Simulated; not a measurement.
# C2H7BN2 (SMILES NB1CNC1) at B3LYP/6-31G(d) (Cartesian functions)

What is the vertical ionisation energy of C2H7BN2 at B3LYP/6-31G* (Cartesian functions)? 

The calculation is run with an electronic-structure code.

41 further runs of the same task are left out: 41 set aside as unsound or not needed.

## 1. Starting point

C2H7BN2: 12 atoms, total charge 0, spin state singlet. As SMILES, `NB1CNC1`. The coordinates come from a PBE0-D4/def2-TZVP relaxation.

Bond lengths: N1–B2 1.384 Å, B2–C3 1.586 Å, C3–N4 1.482 Å, B2–C5 1.586 Å, N4–C5 1.482 Å, N1–H6 1.006 Å, N1–H7 1.006 Å, C3–H8 1.095 Å, C3–H9 1.101 Å, N4–H10 1.012 Å, C5–H11 1.101 Å, C5–H12 1.095 Å. Some angles: N1–B2–C3 135.9°, N1–B2–C5 135.9°, C3–B2–C5 88.2°, B2–C3–N4 86.2°, C3–N4–C5 96.2°, B2–C5–N4 86.2°, B2–N1–H6 123.1°, B2–N1–H7 123.1°, B2–C3–H8 121.1°, B2–C3–H9 112.3°.

## 2. A single-point energy at B3LYP/6-31G(d) (Cartesian functions)

run.yaml

```yaml
crystal:
  periodic: [false, false, false]
  atoms:
    - {symbol: N, position_ang: [-1.464900, 1.286500, -0.088100]}
    - {symbol: B, position_ang: [-0.424100, 0.376900, -0.024600]}
    - {symbol: C, position_ang: [0.545200, -0.167100, 1.106800]}
    - {symbol: N, position_ang: [0.858000, -1.271200, 0.168600]}
    - {symbol: C, position_ang: [0.268200, -0.633400, -1.032300]}
    - {symbol: H, position_ang: [-1.775900, 1.821700, 0.704600]}
    - {symbol: H, position_ang: [-1.987700, 1.465400, -0.928400]}
    - {symbol: H, position_ang: [0.154600, -0.499400, 2.073800]}
    - {symbol: H, position_ang: [1.388700, 0.513900, 1.298000]}
    - {symbol: H, position_ang: [1.840400, -1.500700, 0.091400]}
    - {symbol: H, position_ang: [1.002300, -0.136300, -1.684700]}
    - {symbol: H, position_ang: [-0.328000, -1.311400, -1.651200]}
basis:
  gaussian:
    orbitals: "6-31G*"
hamiltonian:
  xc: {name: B3LYP}
accuracy: high
output:
  orbitals: {seedname: orbitals}
```

Started as:

```console
$ dft run run.yaml --threads 1 --pin off --max-ram 2610MiB --events-out events.jsonl --progress --plain --runs-dir runs
```

Standard output:

```text
Warning: RAYON_NUM_THREADS=1 ignored (pool sized by the plan → 1); use --threads N
Functional definition: B3LYP
  name "B3LYP"
  parameter a0 = 0.2
  parameter ax = 0.72
  parameter ac = 0.81
  exchange = (1 - a0 - ax)*slater_x + ax*b88_x + a0*exact_x
  correlation = (1 - ac)*vwn_rpa_c + ac*lyp_c
2159 factors; integrals over basis functions are off by at most 3.3e-9 eV
mean field evaluation 1: about -5834.2044 eV, gradient 6.9e1 eV
mean field evaluation 2: about -5827.2385 eV, gradient 8.8e1 eV
mean field evaluation 4: about -5844.2480 eV, gradient 3.7e0 eV
mean field evaluation 8: about -5844.4381 eV, gradient 1.0e-1 eV
mean field evaluation 16: about -5844.4381 eV, gradient 1.3e-5 eV
mean field -5844.43810083 eV, -214.7791387030 hartree, gradient 9.5e-8 eV, S^2 0.000000; 0 other end points of the search recorded, 0 dependent functions left out
reference -5844.43813815 eV, -214.7791400746 hartree; 19, 19 occupied and 70, 70 virtual orbitals, 2159 factors
Total energy: -5844.43813815 eV, -214.7791400746 hartree
```

Run time: 6.6 s. Hardware: 1 thread of Intel Xeon Platinum 8488C (Sapphire Rapids), shared host; peak memory 0.33 GiB.

## 3. The doublet cation at the same level

input.yaml

```yaml
crystal:
  periodic: [false, false, false]
  atoms:
    - symbol: "N"
      position_ang: [-1.464900, 1.286500, -0.088100]
    - symbol: B
      position_ang: [-0.424100, 0.376900, -0.024600]
    - symbol: C
      position_ang: [0.545200, -0.167100, 1.106800]
    - symbol: "N"
      position_ang: [0.858000, -1.271200, 0.168600]
    - symbol: C
      position_ang: [0.268200, -0.633400, -1.032300]
    - symbol: H
      position_ang: [-1.775900, 1.821700, 0.704600]
    - symbol: H
      position_ang: [-1.987700, 1.465400, -0.928400]
    - symbol: H
      position_ang: [0.154600, -0.499400, 2.073800]
    - symbol: H
      position_ang: [1.388700, 0.513900, 1.298000]
    - symbol: H
      position_ang: [1.840400, -1.500700, 0.091400]
    - symbol: H
      position_ang: [1.002300, -0.136300, -1.684700]
    - symbol: H
      position_ang: [-0.328000, -1.311400, -1.651200]
basis:
  gaussian: {orbitals: "6-31G*"}
total_charge: 1
magnetization: {spin_polarized: true, initial_magnetization: 1}
hamiltonian: {xc: {name: B3LYP}}
accuracy: high
output: {orbitals: {seedname: orbitals}}
```

Started as:

```console
$ dft run input.yaml --threads 1 --pin off --max-ram 2610MiB --events-out events.jsonl --progress --plain --runs-dir runs
```

Standard output (excerpt; [...] marks lines left out):

```text
Warning: RAYON_NUM_THREADS=1 ignored (pool sized by the plan → 1); use --threads N
[... 7 set-up lines as earlier in the session ...]
2159 factors; integrals over basis functions are off by at most 3.3e-9 eV
mean field evaluation 1: about -5822.2857 eV, gradient 5.7e1 eV
mean field evaluation 2: about -5808.9315 eV, gradient 7.2e1 eV
mean field evaluation 4: about -5835.9755 eV, gradient 5.5e0 eV
mean field evaluation 8: about -5836.3265 eV, gradient 1.0e0 eV
mean field evaluation 16: about -5836.3326 eV, gradient 1.7e-3 eV
mean field -5836.33261223 eV, -214.4812674913 hartree, gradient 7.3e-8 eV, S^2 0.753833; 0 other end points of the search recorded, 0 dependent functions left out
reference -5836.33264752 eV, -214.4812687879 hartree; 19, 18 occupied and 70, 71 virtual orbitals, 2159 factors
Total energy: -5836.33264752 eV, -214.4812687879 hartree
```

Run time: 12 s. Hardware: 1 thread of Intel Xeon Platinum 8488C (Sapphire Rapids), shared host; peak memory 0.45 GiB.

## 4. Outcome

Level: B3LYP/6-31G* (Cartesian functions).

| quantity | value |
| --- | --- |
| singlet C2H7BN2: total energy | -214.77914 Eh |
| singlet C2H7BN2: HOMO energy | -5.44 eV |
| singlet C2H7BN2: LUMO energy | 1.03 eV |
| singlet C2H7BN2: HOMO–LUMO gap | 6.48 eV |
| doublet cation: total energy | -214.48127 Eh |
| doublet cation: HOMO energy (highest over α and β) | -12.86 eV |
| doublet cation: LUMO energy (lowest over α and β) | -10.69 eV |
| doublet cation: ⟨S²⟩ | 0.754 |
| vertical ionisation energy (to the doublet cation) | 8.105 eV |

What this shows: The vertical ionisation energy comes to 8.11 eV (782 kJ/mol). The negative HOMO energy of the first species, 5.44 eV, lies 2.66 eV below that difference.
